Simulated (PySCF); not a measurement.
# ZnSi (triplet): changing the method, part 3 of 3

PySCF 2.14.0; each run moves one setting of the base script, with the edits that it forces. Earlier steps stand in the parts before.

### Step 7. CASSCF (ROHF)

Run 5 changes step after the SCF: mp2 → casscf; SCF type: UHF → ROHF; active space: none → 4 electrons in 4 orbitals.

input.py reads:

```python
from pyscf import gto, scf, mcscf

mol = gto.M(
    atom='Zn 0 0 0; Si 0 0 2.075',
    basis='x2c-svpall',
    charge=0,
    spin=2,
    verbose=4,
)
mf = scf.ROHF(mol)
mf = mf.sfx2c1e()
mf = mf.density_fit(auxbasis='def2-universal-jkfit')
mf.kernel()
mc = mcscf.CASSCF(mf, 4, 4)
mc.kernel()
mc.analyze()
mf.dip_moment()
print('orbital energies (hartree):', mf.mo_energy[..., max(0, mol.nelec[1]-3):mol.nelec[0]+3].round(4))
```

Run with:

```
python input.py
```

The log of the run:

```text
[... 41 set-up lines left out, the same as in an earlier log ...]
init E= -2083.47386317136
  HOMO = -0.0829454669407364  LUMO = -0.0112549479744182  gap/eV = 1.95080
cycle= 1 E= -2083.25142334163  delta_E= 0.222  |g|= 0.218  |ddm|= 1.19
  HOMO = -0.118530006542232  LUMO = -0.00769280313734555  gap/eV = 3.01603
cycle= 2 E= -2083.26055991984  delta_E= -0.00914  |g|= 0.186  |ddm|= 0.372
  HOMO = -0.110274059434042  LUMO = 0.00358691207730999  gap/eV = 3.09831
cycle= 3 E= -2083.2653646547  delta_E= -0.0048  |g|= 0.0171  |ddm|= 0.0994
  HOMO = -0.102089019206054  LUMO = 0.00823228372281104  gap/eV = 3.00200
cycle= 4 E= -2083.26551371135  delta_E= -0.000149  |g|= 0.00466  |ddm|= 0.0425
  HOMO = -0.103286655802591  LUMO = 0.00719824554280191  gap/eV = 3.00645
cycle= 5 E= -2083.26553699223  delta_E= -2.33e-05  |g|= 0.00247  |ddm|= 0.0133
  HOMO = -0.102954816139229  LUMO = 0.00702403088132808  gap/eV = 2.99268
cycle= 6 E= -2083.26554261419  delta_E= -5.62e-06  |g|= 0.000672  |ddm|= 0.00732
  HOMO = -0.102935259462323  LUMO = 0.00695421883757685  gap/eV = 2.99025
cycle= 7 E= -2083.26554364697  delta_E= -1.03e-06  |g|= 0.000281  |ddm|= 0.00298
  HOMO = -0.102837305617206  LUMO = 0.00694187412311376  gap/eV = 2.98724
cycle= 8 E= -2083.2655437853  delta_E= -1.38e-07  |g|= 7.98e-05  |ddm|= 0.00128
  HOMO = -0.10284416862172  LUMO = 0.00694537781824867  gap/eV = 2.98753
cycle= 9 E= -2083.26554379424  delta_E= -8.94e-09  |g|= 1.37e-05  |ddm|= 0.000456
  HOMO = -0.102841646629135  LUMO = 0.00694560803612809  gap/eV = 2.98746
cycle= 10 E= -2083.26554379448  delta_E= -2.4e-10  |g|= 2.9e-06  |ddm|= 6.65e-05
  HOMO = -0.102842990744713  LUMO = 0.00694509693411671  gap/eV = 2.98749
Extra cycle  E= -2083.26554379448  delta_E= -6.37e-12  |g|= 1.25e-06  |ddm|= 9.95e-06
converged SCF energy = -2083.26554379448

******** <class 'pyscf.mcscf.df.DFCASSCF'> ********
CAS (3e+1e, 4o), ncore = 20, nvir = 30
max_cycle_macro = 50
max_cycle_micro = 4
conv_tol = 1e-07
conv_tol_grad = None
orbital rotation max_stepsize = 0.02
orbital rotation threshold for CI restart = 0.01
augmented hessian ah_max_cycle = 30
augmented hessian ah_conv_tol = 1e-12
augmented hessian ah_linear dependence = 1e-14
augmented hessian ah_level shift = 1e-08
augmented hessian ah_start_tol = 2.5
augmented hessian ah_start_cycle = 3
augmented hessian ah_grad_trust_region = 3
kf_trust_region = 3
kf_interval = 4
ci_response_space = 4
ci_grad_trust_region = 3
with_dep4 0
natorb = False
canonicalization = True
sorting_mo_energy = False
ao2mo_level = 2
internal_rotation = False
******** <class 'pyscf.fci.direct_spin1.FCISolver'> ********
max. cycles = 50
conv_tol = 1e-08
davidson only = False
linear dependence = 1e-12
level shift = 0.001
max iter space = 12
nroots = 1
pspace_size = 400
spin = None
DFCASCI/DFCASSCF: density fitting for JK matrix and 2e integral transformation
CASCI E = -2083.27935159390  S^2 = 2.0000000
Set conv_tol_grad to 0.000316228
macro iter   1 ( 21 JK    4 micro), CASSCF E = -2083.28999333419  dE = -1.06417403e-02  S^2 = 2.0000000
               |grad[o]|=0.0404  |grad[c]|=0.0132  |ddm|=0.0778  |maxRot[o]|=0.313
macro iter   2 ( 10 JK    4 micro), CASSCF E = -2083.29020989181  dE = -2.16557619e-04  S^2 = 2.0000000
               |grad[o]|=0.0108  |grad[c]|=0.000337  |ddm|=0.0252  |maxRot[o]|=0.0219
macro iter   3 (  7 JK    2 micro), CASSCF E = -2083.29021105665  dE = -1.16484034e-06  S^2 = 2.0000000
               |grad[o]|=0.000474  |grad[c]|=5.12e-05  |ddm|=0.00106  |maxRot[o]|=0.00281
macro iter   4 (  3 JK    1 micro), CASSCF E = -2083.29021106420  dE = -7.55335350e-09  S^2 = 2.0000000
               |grad[o]|=5.93e-05  |grad[c]|=2.37e-05  |ddm|=0.000147  |maxRot[o]|=7e-05
1-step CASSCF converged in   4 macro ( 41 JK  11 micro) steps
CASSCF canonicalization
Density matrix diagonal elements [1.82331846 1.         1.         0.17668154]
CASSCF energy = -2083.29021106420
CASCI E = -2083.29021106420  E(CI) = -2.77104497296114  S^2 = 2.0000000
Natural occ [1.82662657 1.         1.         0.17337343]
Natural orbital (expansion on meta-Lowdin AOs) in CAS space
               #1        #2        #3        #4
0 Zn 1s          0.00004   0.00000   0.00000  -0.00009
0 Zn 2s         -0.00006  -0.00000  -0.00000   0.00015
0 Zn 3s          0.00035   0.00000  -0.00000   0.00013
0 Zn 4s          0.69900  -0.00000  -0.00000   0.53554
0 Zn 5s         -0.00890  -0.00000  -0.00000   0.05510
0 Zn 2px        -0.00000  -0.00028  -0.00022   0.00000
0 Zn 2py         0.00000   0.00022  -0.00028  -0.00000
0 Zn 2pz         0.00025  -0.00000  -0.00000   0.00009
0 Zn 3px        -0.00000  -0.00058  -0.00045   0.00000
0 Zn 3py         0.00000   0.00045  -0.00058   0.00000
0 Zn 3pz        -0.00264  -0.00000   0.00000   0.00132
0 Zn 4px         0.00000   0.13496   0.10606  -0.00000
0 Zn 4py         0.00000  -0.10606   0.13496  -0.00000
0 Zn 4pz        -0.02985   0.00000   0.00000  -0.29862
0 Zn 3dxy       -0.00000  -0.00000  -0.00000   0.00000
0 Zn 3dyz       -0.00000   0.02757  -0.03509  -0.00000
0 Zn 3dz^2       0.06640  -0.00000  -0.00000   0.06582
0 Zn 3dxz       -0.00000  -0.03509  -0.02757  -0.00000
0 Zn 3dx2-y2    -0.00000  -0.00000  -0.00000  -0.00000
0 Zn 4dxy        0.00000   0.00000  -0.00000  -0.00000
0 Zn 4dyz        0.00000  -0.01597   0.02031  -0.00000
0 Zn 4dz^2       0.03131   0.00000  -0.00000   0.05826
0 Zn 4dxz        0.00000   0.02031   0.01597   0.00000
0 Zn 4dx2-y2     0.00000   0.00000   0.00000  -0.00000
0 Zn 5dxy       -0.00000   0.00000  -0.00000  -0.00000
0 Zn 5dyz        0.00000  -0.01279   0.01628   0.00000
0 Zn 5dz^2       0.04600   0.00000   0.00000   0.11458
0 Zn 5dxz        0.00000   0.01628   0.01279  -0.00000
0 Zn 5dx2-y2     0.00000   0.00000   0.00000  -0.00000
0 Zn 4f-3        0.00000   0.00000  -0.00000   0.00000
0 Zn 4f-2       -0.00000   0.00000   0.00000   0.00000
0 Zn 4f-1        0.00000  -0.00067   0.00086  -0.00000
0 Zn 4f+0        0.00110  -0.00000  -0.00000   0.00103
0 Zn 4f+1       -0.00000   0.00086   0.00067   0.00000
0 Zn 4f+2        0.00000   0.00000   0.00000   0.00000
0 Zn 4f+3        0.00000   0.00000  -0.00000   0.00000
1 Si 1s          0.00029  -0.00000  -0.00000   0.00029
1 Si 2s         -0.00481  -0.00000  -0.00000   0.00170
1 Si 3s         -0.40399   0.00000   0.00000  -0.05958
1 Si 4s         -0.09363   0.00000   0.00000  -0.15415
1 Si 2px        -0.00000  -0.00112  -0.00088   0.00000
1 Si 2py        -0.00000   0.00088  -0.00112   0.00000
1 Si 2pz         0.00253  -0.00000  -0.00000  -0.00085
1 Si 3px         0.00000   0.76934   0.60462   0.00000
1 Si 3py         0.00000  -0.60462   0.76934   0.00000
1 Si 3pz        -0.57391  -0.00000  -0.00000   0.74893
1 Si 4px         0.00000   0.05714   0.04490  -0.00000
1 Si 4py        -0.00000  -0.04490   0.05714   0.00000
1 Si 4pz         0.02180  -0.00000  -0.00000   0.02563
1 Si 3dxy       -0.00000   0.00000   0.00000   0.00000
1 Si 3dyz       -0.00000   0.04240  -0.05396   0.00000
1 Si 3dz^2       0.03262  -0.00000  -0.00000  -0.10614
1 Si 3dxz       -0.00000  -0.05396  -0.04240   0.00000
1 Si 3dx2-y2    -0.00000   0.00000   0.00000  -0.00000
<mo_coeff-mcscf|mo_coeff-hf>  1      1        1.00000000
<mo_coeff-mcscf|mo_coeff-hf>  2      2        1.00000000
<mo_coeff-mcscf|mo_coeff-hf>  3      3        0.99999996
<mo_coeff-mcscf|mo_coeff-hf>  4      5        0.99998736
<mo_coeff-mcscf|mo_coeff-hf>  5      6        0.99998736
<mo_coeff-mcscf|mo_coeff-hf>  6      4        0.99999996
<mo_coeff-mcscf|mo_coeff-hf>  7      7        0.99999701
<mo_coeff-mcscf|mo_coeff-hf>  8      8        0.99999715
<mo_coeff-mcscf|mo_coeff-hf>  9      9        0.99999671
<mo_coeff-mcscf|mo_coeff-hf>  10     10       0.99999944
<mo_coeff-mcscf|mo_coeff-hf>  11     11       0.99999944
<mo_coeff-mcscf|mo_coeff-hf>  12     12       0.99999338
<mo_coeff-mcscf|mo_coeff-hf>  13     13       0.99999880
<mo_coeff-mcscf|mo_coeff-hf>  14     14       0.99999880
<mo_coeff-mcscf|mo_coeff-hf>  15     15       0.99671295
<mo_coeff-mcscf|mo_coeff-hf>  16     16       0.99999462
<mo_coeff-mcscf|mo_coeff-hf>  17     17       0.99999462
<mo_coeff-mcscf|mo_coeff-hf>  18     18       0.99999859
<mo_coeff-mcscf|mo_coeff-hf>  19     19       0.99999859
<mo_coeff-mcscf|mo_coeff-hf>  20     20       0.99807150
<mo_coeff-mcscf|mo_coeff-hf>  21     21       0.99495716
<mo_coeff-mcscf|mo_coeff-hf>  22     22       0.99949834
<mo_coeff-mcscf|mo_coeff-hf>  23     23       0.99949834
<mo_coeff-mcscf|mo_coeff-hf>  24     24       0.93866437
<mo_coeff-mcscf|mo_coeff-hf>  25     25       0.94996931
<mo_coeff-mcscf|mo_coeff-hf>  26     26       0.99895056
<mo_coeff-mcscf|mo_coeff-hf>  27     27       0.99895056
<mo_coeff-mcscf|mo_coeff-hf>  28     28       0.99856552
<mo_coeff-mcscf|mo_coeff-hf>  29     29       0.99192555
<mo_coeff-mcscf|mo_coeff-hf>  30     30       0.99998363
<mo_coeff-mcscf|mo_coeff-hf>  31     31       0.99998363
<mo_coeff-mcscf|mo_coeff-hf>  32     32       0.99977217
<mo_coeff-mcscf|mo_coeff-hf>  33     33       0.99977217
<mo_coeff-mcscf|mo_coeff-hf>  34     34       0.98648399
<mo_coeff-mcscf|mo_coeff-hf>  35     35       0.99984693
<mo_coeff-mcscf|mo_coeff-hf>  36     36       0.99984693
<mo_coeff-mcscf|mo_coeff-hf>  37     37       0.99998596
<mo_coeff-mcscf|mo_coeff-hf>  38     38       0.99998596
<mo_coeff-mcscf|mo_coeff-hf>  39     39       0.99924024
<mo_coeff-mcscf|mo_coeff-hf>  40     40       0.99983373
<mo_coeff-mcscf|mo_coeff-hf>  41     41       0.99983373
<mo_coeff-mcscf|mo_coeff-hf>  42     42       0.99985493
<mo_coeff-mcscf|mo_coeff-hf>  43     43       0.99999874
<mo_coeff-mcscf|mo_coeff-hf>  44     44       0.99999874
<mo_coeff-mcscf|mo_coeff-hf>  45     45       0.99958543
<mo_coeff-mcscf|mo_coeff-hf>  46     46       0.99958543
<mo_coeff-mcscf|mo_coeff-hf>  47     47       0.99999399
<mo_coeff-mcscf|mo_coeff-hf>  48     48       0.99999481
<mo_coeff-mcscf|mo_coeff-hf>  49     49       0.99999481
<mo_coeff-mcscf|mo_coeff-hf>  50     50       0.99999904
<mo_coeff-mcscf|mo_coeff-hf>  51     51       0.99999904
<mo_coeff-mcscf|mo_coeff-hf>  52     52       0.99989131
<mo_coeff-mcscf|mo_coeff-hf>  53     53       0.99989131
<mo_coeff-mcscf|mo_coeff-hf>  54     54       0.99999955
** Largest CI components **
  [alpha occ-orbitals] [beta occ-orbitals]            CI coefficient
  [0 1 2]              [0]                            -0.944729846984
  [0 1 2]              [3]                            -0.144192264298
  [1 2 3]              [3]                             0.263051375136
 ** Mulliken pop on meta-lowdin orthogonal AOs  **
 ** Mulliken pop  **
pop of  0 Zn 1s           2.00000
pop of  0 Zn 2s           2.00000
pop of  0 Zn 3s           2.00000
pop of  0 Zn 4s           1.26178
pop of  0 Zn 5s           0.00506
pop of  0 Zn 2px          2.00000
pop of  0 Zn 2py          2.00000
pop of  0 Zn 2pz          2.00000
pop of  0 Zn 3px          2.00000
pop of  0 Zn 3py          2.00000
pop of  0 Zn 3pz          1.99998
pop of  0 Zn 4px          0.02949
pop of  0 Zn 4py          0.02949
pop of  0 Zn 4pz          0.02712
pop of  0 Zn 3dxy         1.99997
pop of  0 Zn 3dyz         1.99744
pop of  0 Zn 3dz^2        1.98820
pop of  0 Zn 3dxz         1.99744
pop of  0 Zn 3dx2-y2      1.99997
pop of  0 Zn 4dxy         0.00001
pop of  0 Zn 4dyz         0.00077
pop of  0 Zn 4dz^2        0.00259
pop of  0 Zn 4dxz         0.00077
pop of  0 Zn 4dx2-y2      0.00001
pop of  0 Zn 5dxy         0.00000
pop of  0 Zn 5dyz         0.00043
pop of  0 Zn 5dz^2        0.00623
pop of  0 Zn 5dxz         0.00043
pop of  0 Zn 5dx2-y2      0.00000
pop of  0 Zn 4f-3         0.00000
pop of  0 Zn 4f-2         0.00000
pop of  0 Zn 4f-1         0.00000
pop of  0 Zn 4f+0         0.00000
pop of  0 Zn 4f+1         0.00000
pop of  0 Zn 4f+2         0.00000
pop of  0 Zn 4f+3         0.00000
pop of  1 Si 1s           2.00000
pop of  1 Si 2s           1.99998
pop of  1 Si 3s           1.92368
pop of  1 Si 4s           0.02113
pop of  1 Si 2px          1.99999
pop of  1 Si 2py          1.99999
pop of  1 Si 2pz          1.99997
pop of  1 Si 3px          0.96140
pop of  1 Si 3py          0.96140
pop of  1 Si 3pz          0.75283
pop of  1 Si 4px          0.00539
pop of  1 Si 4py          0.00539
pop of  1 Si 4pz          0.00173
pop of  1 Si 3dxy         0.00002
pop of  1 Si 3dyz         0.00508
pop of  1 Si 3dz^2        0.00973
pop of  1 Si 3dxz         0.00508
pop of  1 Si 3dx2-y2      0.00002
 ** Mulliken atomic charges  **
charge of    0Zn =      0.65283
charge of    1Si =     -0.65283
Mulliken spin population analysis on meta-Lowdin AOs:
 ** Mulliken pop on meta-lowdin orthogonal AOs  **
 ** Mulliken pop  **
pop of  0 Zn 1s           0.00000
pop of  0 Zn 2s           0.00000
pop of  0 Zn 3s          -0.00000
pop of  0 Zn 4s          -0.15085
pop of  0 Zn 5s           0.00026
pop of  0 Zn 2px          0.00000
pop of  0 Zn 2py          0.00000
pop of  0 Zn 2pz         -0.00000
pop of  0 Zn 3px          0.00000
pop of  0 Zn 3py          0.00000
pop of  0 Zn 3pz          0.00000
pop of  0 Zn 4px          0.02899
pop of  0 Zn 4py          0.02899
pop of  0 Zn 4pz         -0.00243
pop of  0 Zn 3dxy        -0.00000
pop of  0 Zn 3dyz         0.00196
pop of  0 Zn 3dz^2       -0.00177
pop of  0 Zn 3dxz         0.00196
pop of  0 Zn 3dx2-y2      0.00000
pop of  0 Zn 4dxy         0.00000
pop of  0 Zn 4dyz         0.00066
pop of  0 Zn 4dz^2       -0.00073
pop of  0 Zn 4dxz         0.00066
pop of  0 Zn 4dx2-y2      0.00000
pop of  0 Zn 5dxy        -0.00000
pop of  0 Zn 5dyz         0.00042
pop of  0 Zn 5dz^2       -0.00205
pop of  0 Zn 5dxz         0.00042
pop of  0 Zn 5dx2-y2     -0.00000
pop of  0 Zn 4f-3         0.00000
pop of  0 Zn 4f-2        -0.00000
pop of  0 Zn 4f-1         0.00000
pop of  0 Zn 4f+0        -0.00000
pop of  0 Zn 4f+1         0.00000
pop of  0 Zn 4f+2        -0.00000
pop of  0 Zn 4f+3         0.00000
pop of  1 Si 1s          -0.00000
pop of  1 Si 2s           0.00000
pop of  1 Si 3s          -0.00780
pop of  1 Si 4s          -0.00577
pop of  1 Si 2px          0.00000
pop of  1 Si 2py          0.00000
pop of  1 Si 2pz          0.00000
pop of  1 Si 3px          0.94193
pop of  1 Si 3py          0.94193
pop of  1 Si 3pz          0.20208
pop of  1 Si 4px          0.00520
pop of  1 Si 4py          0.00520
pop of  1 Si 4pz         -0.00023
pop of  1 Si 3dxy        -0.00000
pop of  1 Si 3dyz         0.00463
pop of  1 Si 3dz^2        0.00171
pop of  1 Si 3dxz         0.00463
pop of  1 Si 3dx2-y2     -0.00000
 ** Mulliken atomic charges  **
charge of    0Zn =     30.09351
charge of    1Si =     11.90649
spop of 0 Zn 1s         0.00000
spop of 0 Zn 2s         0.00000
spop of 0 Zn 3s        -0.00000
spop of 0 Zn 4s        -0.15085
spop of 0 Zn 5s         0.00026
spop of 0 Zn 2px        0.00000
spop of 0 Zn 2py        0.00000
spop of 0 Zn 2pz       -0.00000
spop of 0 Zn 3px        0.00000
spop of 0 Zn 3py        0.00000
spop of 0 Zn 3pz        0.00000
spop of 0 Zn 4px        0.02899
spop of 0 Zn 4py        0.02899
spop of 0 Zn 4pz       -0.00243
spop of 0 Zn 3dxy      -0.00000
spop of 0 Zn 3dyz       0.00196
spop of 0 Zn 3dz^2     -0.00177
spop of 0 Zn 3dxz       0.00196
spop of 0 Zn 3dx2-y2    0.00000
spop of 0 Zn 4dxy       0.00000
spop of 0 Zn 4dyz       0.00066
spop of 0 Zn 4dz^2     -0.00073
spop of 0 Zn 4dxz       0.00066
spop of 0 Zn 4dx2-y2    0.00000
spop of 0 Zn 5dxy      -0.00000
spop of 0 Zn 5dyz       0.00042
spop of 0 Zn 5dz^2     -0.00205
spop of 0 Zn 5dxz       0.00042
spop of 0 Zn 5dx2-y2   -0.00000
spop of 0 Zn 4f-3       0.00000
spop of 0 Zn 4f-2      -0.00000
spop of 0 Zn 4f-1       0.00000
spop of 0 Zn 4f+0      -0.00000
spop of 0 Zn 4f+1       0.00000
spop of 0 Zn 4f+2      -0.00000
spop of 0 Zn 4f+3       0.00000
spop of 1 Si 1s        -0.00000
spop of 1 Si 2s         0.00000
spop of 1 Si 3s        -0.00780
spop of 1 Si 4s        -0.00577
spop of 1 Si 2px        0.00000
spop of 1 Si 2py        0.00000
spop of 1 Si 2pz        0.00000
spop of 1 Si 3px        0.94193
spop of 1 Si 3py        0.94193
spop of 1 Si 3pz        0.20208
spop of 1 Si 4px        0.00520
spop of 1 Si 4py        0.00520
spop of 1 Si 4pz       -0.00023
spop of 1 Si 3dxy      -0.00000
spop of 1 Si 3dyz       0.00463
spop of 1 Si 3dz^2      0.00171
spop of 1 Si 3dxz       0.00463
spop of 1 Si 3dx2-y2   -0.00000
Mulliken atomic spins:
spin of  0Zn =     -0.09351
spin of  1Si =      2.09351
Dipole moment(X, Y, Z, Debye):  0.00000, -0.00000, -3.48888
orbital energies (hartree): [-0.8157 -0.5698 -0.3034 -0.1028 -0.1028  0.0069  0.188   0.1896]
```

It took 5.1 s on 1 thread, shared host.

Outcome: E(SCF) = -2083.265544 Eh (+0.1071 eV from the base), 10 cycles, E(CAS) − E(SCF) = -0.02467 Eh, μ = 3.49 D (of the SCF density).

Natural occupations of the active orbitals: 1.83, 1.00, 1.00, 0.17. 2 lie more than 0.1 from a whole number, so several configurations matter.

### Step 8. Comparison

What follows sums up all 3 parts.

```
           run  E(SCF) (hartree)  from base (eV)  cycles  gap, α spin (eV)  SCF dipole (D)                                                                  after the SCF
          base      -2083.269481               0      15              7.81            3.51                                                     MP2 correlation -12.393 eV
     SCF alone      -2083.269481          0.0000      15              7.81            3.51                                                                            n/a
stability test      -2083.269481          0.0000      15              7.81            3.51                                         unstable: internal, UHF/UKS -> GHF/GKS
   b3lyp (UKS)      -2085.549666  not comparable      12              2.44            2.22                                                                            n/a
 NEVPT2 (ROHF)      -2083.265544         +0.1071      10               n/a            3.49  NEVPT2 correlation -12.732 eV (from the SCF energy, the CASSCF gain included)
 CASSCF (ROHF)      -2083.265544         +0.1071      10               n/a            3.49                                                   CASSCF correlation -0.671 eV
```

Wall time on 1 thread, shared host, start-up included: base 1.7 s; SCF alone 1.6 s; stability test 8.7 s; b3lyp (UKS) 5.1 s; NEVPT2 (ROHF) 9.6 s; CASSCF (ROHF) 5.1 s.

**Reading.** A lower total energy from another functional means nothing by itself. The dearest run is “NEVPT2 (ROHF)”, at 9.6 s against 1.7 s.
